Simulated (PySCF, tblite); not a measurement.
# C4H11BClP: geometry, infrared bands and NMR shifts

What infrared bands and NMR shifts should C4H11BClP (`[PH3+][B@@H-](CCl)C1CC1`) show?

Programs: tblite 0.8.0 and PySCF 2.14.0, with density-fitted response routines of our own. Each step states its level of theory. These are calculated values for one molecule in the gas phase, unless marked as measured. Atoms count from 0, in the outputs and in this text.

## Step 1: The molecule as given

18 atoms, charge 0, multiplicity 1; geometry from: force field or distance geometry start.

Bonds of the start (Å): P0–B1 1.87, B1–C2 1.59, C2–Cl3 1.79, B1–C4 1.58, C4–C5 1.49, C5–C6 1.50, C6–C4 1.52, P0–H7 1.42, P0–H8 1.39, P0–H9 1.40, B1–H10 1.21, C2–H11 1.10, C2–H12 1.10, C4–H13 1.11, C5–H14 1.10, C5–H15 1.12, C6–H16 1.10, C6–H17 1.11.

## Step 2: Optimising the geometry with GFN2-xTB

The job: settings as JSON, then the geometry in Å.

```
{"job": {"kind": "relax", "xc": "GFN2-xTB", "basis": "xTB"}, "charge": 0, "multiplicity": 1}
P     -1.067500     1.430100     0.245200
B     -0.624500    -0.384800     0.154200
C     -1.616800    -1.204200    -0.782800
Cl    -3.235200    -1.098500    -0.022600
C      0.896500    -0.671500    -0.144700
C      1.864000     0.391200    -0.530100
C      1.812100    -0.056600     0.903800
H     -1.744000     1.660700     1.474200
H      0.056100     2.249300     0.270800
H     -1.957500     1.786100    -0.781400
H     -0.821100    -0.838600     1.261400
H     -1.367800    -2.270300    -0.860400
H     -1.634100    -0.713100    -1.764900
H      1.162100    -1.683000    -0.515100
H      1.567700     1.414300    -0.805500
H      2.829100     0.096600    -1.006200
H      2.530500    -0.784000     1.308100
H      1.341800     0.682700     1.584400
```

Run with:

```
$ OMP_NUM_THREADS=1 python probes_run.py task.json out
```

One launch serves the whole session: the jobs run in the order shown.

Output:

```text
step      E/eV     max force
  0    -609.51140    1.901
  1    -609.70109    1.081
  2    -609.89480    1.052
  3    -609.99165    0.771
  4    -610.08831    0.643
  5    -610.13103    0.524
  6    -610.17405    0.560
  7    -610.19900    0.411
  8    -610.22273    0.376
  9    -610.24222    0.324
 10    -610.25651    0.258
 11    -610.26509    0.187
 12    -610.27153    0.190
 13    -610.27814    0.205
 14    -610.28547    0.244
 15    -610.29393    0.307
 16    -610.30403    0.286
 17    -610.31590    0.269
 18    -610.33022    0.303
 19    -610.34796    0.350
 20    -610.36901    0.404
 21    -610.39108    0.411
 22    -610.41053    0.328
 23    -610.42334    0.278
 24    -610.42987    0.180
 25    -610.43567    0.205
 26    -610.44263    0.226
 27    -610.45005    0.306
 28    -610.45703    0.288
 29    -610.46316    0.211
 30    -610.46918    0.223
 31    -610.47527    0.228
 32    -610.48298    0.230
 33    -610.48782    0.186
 34    -610.49418    0.183
 35    -610.50004    0.133
 36    -610.50604    0.198
 37    -610.51210    0.224
 38    -610.51919    0.192
 39    -610.52609    0.211
 40    -610.53193    0.186
 41    -610.53707    0.215
 42    -610.54181    0.228
 43    -610.54649    0.295
 44    -610.55145    0.222
 45    -610.55632    0.162
 46    -610.55828    0.151
 47    -610.56094    0.102
 48    -610.56249    0.093
 49    -610.56395    0.081
 50    -610.56526    0.094
 51    -610.56666    0.093
 52    -610.56789    0.073
 53    -610.56889    0.067
 54    -610.56968    0.063
 55    -610.57039    0.066
 56    -610.57110    0.059
 57    -610.57165    0.050
 58    -610.57209    0.050
 59    -610.57255    0.046
 60    -610.57297    0.042
 61    -610.57331    0.043
 62    -610.57356    0.039
 63    -610.57376    0.034
 64    -610.57396    0.029
 65    -610.57418    0.038
 66    -610.57442    0.039
 67    -610.57467    0.039
 68    -610.57493    0.036
 69    -610.57518    0.035
 70    -610.57541    0.033
 71    -610.57556    0.022
 72    -610.57566    0.022
 73    -610.57575    0.019
 74    -610.57586    0.024
 75    -610.57598    0.028
 76    -610.57609    0.027
 77    -610.57617    0.017
 78    -610.57622    0.015
 79    -610.57627    0.016
 80    -610.57634    0.022
 81    -610.57640    0.021
 82    -610.57644    0.014
 83    -610.57648    0.013
 84    -610.57650    0.011
 85    -610.57653    0.012
 86    -610.57656    0.012
 87    -610.57659    0.015
 88    -610.57663    0.013
 89    -610.57666    0.012
 90    -610.57669    0.012
 91    -610.57671    0.012
 92    -610.57673    0.008
```

Step by step: (not every step is listed)

```
step  energy from step 0 (eV)  largest force (eV/Å)
   0                   0.0000                1.9006
   1                  -0.1897                1.0815
   2                  -0.3834                1.0521
   3                  -0.4803                0.7708
   4                  -0.5769                0.6429
   5                  -0.6196                0.5244
   6                  -0.6626                0.5599
   7                  -0.6876                0.4108
   8                  -0.7113                0.3756
  15                  -0.7825                0.3073
  22                  -0.8991                0.3280
  29                  -0.9518                0.2110
  36                  -0.9946                0.1979
  43                  -1.0351                0.2950
  50                  -1.0539                0.0941
  57                  -1.0602                0.0500
  64                  -1.0626                0.0287
  71                  -1.0642                0.0224
  78                  -1.0648                0.0153
  85                  -1.0651                0.0121
  87                  -1.0652                0.0149
  88                  -1.0652                0.0135
  89                  -1.0653                0.0124
  90                  -1.0653                0.0122
  91                  -1.0653                0.0120
  92                  -1.0653                0.0082
```

Close pairs (by a distance rule), those that changed most:

```
  bond  before (Å)  after (Å)  change (Å)
 P0–B1       1.870      1.970      +0.099
 B1–C2       1.592      1.640      +0.049
 P0–H7       1.422      1.378      -0.044
C5–H15       1.116      1.080      -0.036
 B1–C4       1.576      1.609      +0.032
C6–H17       1.109      1.082      -0.027
 P0–H9       1.405      1.379      -0.026
C4–H13       1.109      1.086      -0.023
```

The next job starts from the end point, and lists it.

## Step 3: Vibrational analysis with GFN2-xTB

The job: settings as JSON, then the geometry in Å.

```
{"job": {"kind": "ir", "xc": "GFN2-xTB", "basis": "xTB"}, "charge": 0, "multiplicity": 1}
P     -1.130260     1.261441     0.441921
B     -0.608007    -0.637185     0.394356
C     -1.562399    -1.238300    -0.796868
Cl    -3.060953    -0.259571    -0.844104
C      0.960703    -0.759242     0.059413
C      1.697157     0.329917    -0.666997
C      1.991375     0.065004     0.775814
H     -2.260884     1.614227     1.146216
H     -0.263755     2.130254     1.093513
H     -1.332277     2.025518    -0.687541
H     -0.911126    -1.038828     1.479119
H     -1.873921    -2.270753    -0.648488
H     -1.128209    -1.156229    -1.793378
H      1.287698    -1.764801    -0.188608
H      1.147815     1.234441    -0.916097
H      2.446518     0.072979    -1.401331
H      2.941200    -0.383235     1.028438
H      1.650567     0.780681     1.512964
```

Output:

```text
mode    cm-1     km/mol
  1      57.4      2.43
  2      88.2      0.97
  3     144.2      7.79
  4     179.3     27.40
  5     201.0      5.20
  6     251.4      2.11
  7     318.9      0.48
  8     355.2      1.39
  9     375.0      0.51
 10     428.1      1.62
 11     513.6      1.11
 12     548.3      2.88
 13     700.4      8.49
 14     759.9      8.44
 15     804.1      1.81
 16     815.1      0.30
 17     858.4      1.51
 18     890.5     12.29
 19     947.4     73.35
 20     980.6     52.01
 21    1015.1     31.12
 22    1021.4     54.93
 23    1050.4     37.68
 24    1061.9      0.98
 25    1073.5      0.96
 26    1083.6      1.09
 27    1098.8     63.84
 28    1108.6     12.85
 29    1119.0      3.81
 30    1129.8     15.78
 31    1161.8      0.10
 32    1213.1      0.71
 33    1248.5      2.15
 34    1355.5      2.17
 35    1446.1      0.32
 36    1460.7      5.95
 37    1490.6      0.16
 38    2329.1    236.23
 39    2400.1    127.29
 40    2407.4     42.33
 41    2423.5    190.83
 42    2981.8     16.00
 43    2984.3     63.25
 44    3004.9      8.33
 45    3017.6     51.84
 46    3048.6     46.82
 47    3075.5     29.72
 48    3086.3     89.76
```

Hardware: 1 thread of Arm Neoverse N1, shared host.

Which atoms move in the most intense modes:

```
cm⁻¹  km/mol                        atoms
 947    73.3   H10 39 %, C6 11 %, C5 10 %
1021    54.9  H10 15 %, H13 15 %, C4 12 %
1099    63.8    H9 36 %, H8 23 %, H7 15 %
2329   236.2                      H8 97 %
2400   127.3             H9 76 %, H7 21 %
2424   190.8             H7 70 %, H9 17 %
2984    63.2                     H14 86 %
3086    89.8           H16 47 %, H15 41 %
```

## Step 4: NMR shieldings: PBE0/pcSseg-1

Same as in step 3 but for these lines:

```diff
@@ -1,2 +1,2 @@
-{"job": {"kind": "ir", "xc": "GFN2-xTB", "basis": "xTB"}, "charge": 0, "multiplicity": 1}
+{"job": {"kind": "nmr", "xc": "PBE0", "basis": "pcSseg-1"}, "charge": 0, "multiplicity": 1}
 P     -1.130260     1.261441     0.441921
```

Level: GIAO PBE0/pcSseg-1 NMR shielding, non-relativistic, gas phase.

Output:

```text
coarse grid: 15504 points
cycle   1  E = -984.7227632634  dE =  8.269e-01  |g| = 4.525e-01  |ddm| = 3.732e+00
cycle   2  E = -984.7087998931  dE =  1.396e-02  |g| = 5.177e-01  |ddm| = 1.299e+00
cycle   3  E = -984.7859513959  dE = -7.715e-02  |g| = 6.908e-02  |ddm| = 7.430e-01
cycle   4  E = -984.7869869791  dE = -1.036e-03  |g| = 2.576e-02  |ddm| = 1.045e-01
cycle   5  E = -984.7871316601  dE = -1.447e-04  |g| = 6.232e-03  |ddm| = 2.843e-02
cycle   6  E = -984.7871400318  dE = -8.372e-06  |g| = 2.213e-03  |ddm| = 8.235e-03
final grid: 138808 points
cycle   7  E = -984.8279363646  dE = -5.387e-05  |g| = 8.506e-03  |ddm| = 3.492e-02
cycle   8  E = -984.8279286877  dE =  7.677e-06  |g| = 1.003e-02  |ddm| = 1.761e-02
cycle   9  E = -984.8279544576  dE = -2.577e-05  |g| = 8.045e-04  |ddm| = 1.024e-02
cycle  10  E = -984.8279545898  dE = -1.321e-07  |g| = 2.333e-04  |ddm| = 1.298e-03
cycle  11  E = -984.8279546021  dE = -1.236e-08  |g| = 7.450e-05  |ddm| = 2.994e-04
cycle  12  E = -984.8279546034  dE = -1.325e-09  |g| = 1.810e-05  |ddm| = 8.812e-05
cycle  13  E = -984.8279546035  dE = -9.663e-11  |g| = 3.563e-06  |ddm| = 2.890e-05
converged SCF energy = -984.8279546035

GIAO shielding tensors (ppm)
atom      isotropic    diamagn.    paramagn.     s11        s22        s33       span
  0 P      504.726     965.868    -461.142    472.174    507.141    534.863     62.689
  1 B      117.375     180.247     -62.873     86.433    126.026    139.665     53.231
  2 C      146.210     249.907    -103.696    120.390    132.134    186.107     65.716
  3 Cl     838.887    1147.084    -308.197    658.936    891.392    966.333    307.396
  4 C      186.087     247.575     -61.488    153.261    181.786    223.213     69.952
  5 C      179.620     252.556     -72.937    147.791    173.433    217.634     69.843
  6 C      181.435     253.880     -72.444    153.971    173.365    216.970     62.999
  7 H       27.917      29.004      -1.087     22.199     26.048     35.505     13.306
  8 H       28.757      30.178      -1.421     23.170     27.495     35.606     12.436
  9 H       28.167      29.505      -1.338     23.534     26.360     34.607     11.072
 10 H       28.321      27.952       0.369     25.996     28.507     30.460      4.464
 11 H       28.444      29.428      -0.983     23.318     27.588     34.427     11.109
 12 H       28.699      30.511      -1.811     23.610     28.456     34.032     10.422
 13 H       32.085      31.016       1.068     24.904     28.817     42.533     17.629
 14 H       32.400      32.710      -0.310     25.469     32.094     39.638     14.170
 15 H       31.138      30.426       0.712     25.121     26.430     41.862     16.741
 16 H       31.203      30.209       0.995     24.851     26.591     42.168     17.317
 17 H       32.091      32.361      -0.270     24.982     31.534     39.756     14.774
```

It took 61 s on 1 thread of Arm Neoverse N1, shared host; peak memory 0.85 GiB.

The references, computed at this level on geometries of the same kind, shield at (ppm): ¹H TMS 31.72, ¹³C TMS 186.9, ³¹P H3PO4 318.4, ¹¹B BF3·OEt2 100.1, ³⁵Cl HCl 950. Their shielding less the atom's gives the shift. The references are single molecules in the gas phase, so shifts against H2O, NH3, PH3, H3PO4 or CFCl3 are not on the usual liquid scales and can be off by tens of ppm. Atoms listed in one row are averaged.

```
     atoms                                environment  σ (ppm)  δ (ppm)  δ scaled to CDCl3
        C2                 sp3 CH2 bonded to B and Cl    146.2     40.7               37.8
        C5                 three-membered-ring carbon    179.6      7.3                5.2
        C6                 three-membered-ring carbon    181.4      5.5                3.4
        C4                 three-membered-ring carbon    186.1      0.8               -1.1
H7, H8, H9       hydrogen on a phosphorus bonded to B    28.28     3.44                  –
       H10       hydrogen on a boron bonded to 2 C, P    28.32     3.40                  –
       H11  hydrogen on an sp3 CH2 bonded to B and Cl    28.44     3.27               3.19
       H12  hydrogen on an sp3 CH2 bonded to B and Cl    28.70     3.02               2.95
       H15   hydrogen on a three-membered-ring carbon    31.14     0.58               0.65
       H16   hydrogen on a three-membered-ring carbon    31.20     0.51               0.59
       H13   hydrogen on a three-membered-ring carbon    32.08    -0.37              -0.24
       H17   hydrogen on a three-membered-ring carbon    32.09    -0.37              -0.25
       H14   hydrogen on a three-membered-ring carbon    32.40    -0.68              -0.54
        P0                phosphorus bonded to B, 3 H    504.7   -186.4                  –
        B1                  boron bonded to 2 C, P, H    117.4    -17.3                  –
       Cl3                       chlorine bonded to C      839      111                  –
```

The scaled column applies a straight-line fit of computed shieldings to shifts measured in CDCl3, with any fitted terms for Cl, Br or S neighbours (root-mean-square error 0.16 ppm for H, 1.9 ppm for C).

Charges from the same density, by scheme (e):

```
atoms  Mulliken    IAO  Hirshfeld  ESP fit
   P0     -0.01   0.55       0.28     0.31
   B1      0.12  -0.26      -0.04     0.18
   C2     -0.37  -0.35      -0.10    -0.37
  Cl3     -0.21  -0.14      -0.05    -0.18
   C4     -0.41  -0.23      -0.11    -0.24
   C5     -0.23  -0.29      -0.10    -0.23
   C6     -0.21  -0.29      -0.10    -0.40
```

Mayer bond orders: P0–B1 0.69, B1–C2 0.88, C2–Cl3 0.91, B1–C4 0.90, C4–C5 0.96, C5–C6 0.97, C6–C4 0.97.

Ring of atoms C4, C5, C6: NICS(0) -44.9, NICS(1) -9.1, NICS(1)zz -25.8 ppm (means of both faces).

In rings of three or four atoms NICS is ruled by the nearby σ bonds, so it says little on aromaticity.

The fields below are evaluated on a grid from the run's orbitals.

Frontier orbitals at PBE0/pcSseg-1, with the share of their density that lies nearest to each atom:

```
orbital  energy (eV)                                    lies on
   HOMO        -7.33  Cl3 21 %; C4, C6 about 15 % each; C2 12 %
   LUMO         0.25  H7, H9 about 21 % each; P0 16 %; Cl3 11 %
```

ELF in a plane through or near 7 of the atoms.

Ten even steps from '0' (0.00) to '9' (1.00):
```
0000000000000000000000000000
0000000000000000000000000000
0000000000000000000000000000
0000000000000000024300000000
0000000003896000399982000000
0000000008999200499993000000
0000000006999201389940000000
0000033103897533677500232000
0000799955734930784246775100
0001999973877807131278875100
0000799923543433520278874100
0000023479940178862025531000
0000001499940362168500000000
0000000399702884499961000000
0000000011009997599996000000
0000000000019996289994000000
0000000000005861013410000000
0000000000000000000000000000
0000000000000000000000000000
0000000000000000000000000000
```
The map spans 11.5 Å across and 10.0 Å up, centred on the molecule. Atoms in the plane (x, y in Å): B1 (0.6, 0.4), C6 (-2.1, -0.2), H7 (2.0, -2.1), H11 (2.1, 2.1), H13 (-1.2, 1.8), H16 (-3.0, 0.3), H17 (-1.9, -1.1).

log10 of the density (e/Å³) in the same plane.

Ten even steps from ' ' (-4.0) to '@' (1.4):
```
                                                        
                                                        
                                ........                
                  ..::::::....::::------::::..          
              ..::--======--::--==++++++==--::..        
            ..::--==++++++==--==++**##**++==--::..      
        ..::----==++**##**++++++****##**++====--::..    
      ..::--======++**####********####**++++====--::..  
    ..::==++********################**********++==--::  
    ..--==**##################@@##**++********++==--::..
    ..--==++**##%%@@##********##****++++******++==--::..
      ::--==++**######**++++**####**++++++++++==--::..  
      ..::--==++**##**++++++****####**++====----::..    
        ..::--==++++++==++******######**++==--::..      
          ..::::------==++**********##**++==::..        
            ....::::::--++++**++++++++++==--::          
                  ....::--======--====--::::..          
                      ..::::::::::::::....              
                          ..........                    
                                                        
```
The map spans 11.5 Å across and 10.0 Å up, centred on the molecule. Atoms in the plane (x, y in Å): B1 (0.6, 0.4), C6 (-2.1, -0.2), H7 (2.0, -2.1), H11 (2.1, 2.1), H13 (-1.2, 1.8), H16 (-3.0, 0.3), H17 (-1.9, -1.1).

On the surface of density 0.002 e/bohr³ the electrostatic potential runs from -0.88 to 1.32 V.

## Step 5: Summary of results

| quantity | value |
| --- | --- |
| strongest single infrared mode (GFN2-xTB) | 2329 cm⁻¹, 236 km/mol |
| zero-point energy (GFN2-xTB) | 87.4 kcal/mol |
| ¹³C shifts against TMS (PBE0/pcSseg-1) | 40.7, 7.3, 5.5, 0.8 ppm |
| ¹H shifts against TMS (PBE0/pcSseg-1, means over atoms taken as alike) | 3.44, 3.40, 3.27, 3.02, 0.58, 0.51, -0.37, -0.37, -0.68 ppm |
| ³¹P shifts against H3PO4 (PBE0/pcSseg-1) | -186.4 ppm |
| ¹¹B shifts against BF3·OEt2 (PBE0/pcSseg-1) | -17.3 ppm |
| ³⁵Cl shifts against HCl (PBE0/pcSseg-1) | 111 ppm |
| surface potential, least and greatest | -0.88 V and 1.32 V |

In words: Relaxing lowered the energy by 1.065 eV in 92 steps; the close pair that moved most is P0–B1, from 1.870 to 1.970 Å. All 48 modes are real, so the xTB geometry is a minimum. The strongest single mode, at 2329 cm⁻¹, moves mainly H8. GFN2-xTB is a fitted tight-binding method: band positions and strengths are rough. Its intensities can rank the bands wrongly. C2 (sp3 CH2 bonded to B and Cl) lies farthest downfield among carbon, at 40.7 ppm; pulled downfield by the heteroatom. At PBE0/pcSseg-1: The largest span, 307 ppm, is at Cl3, where the paramagnetic term is -308 ppm.
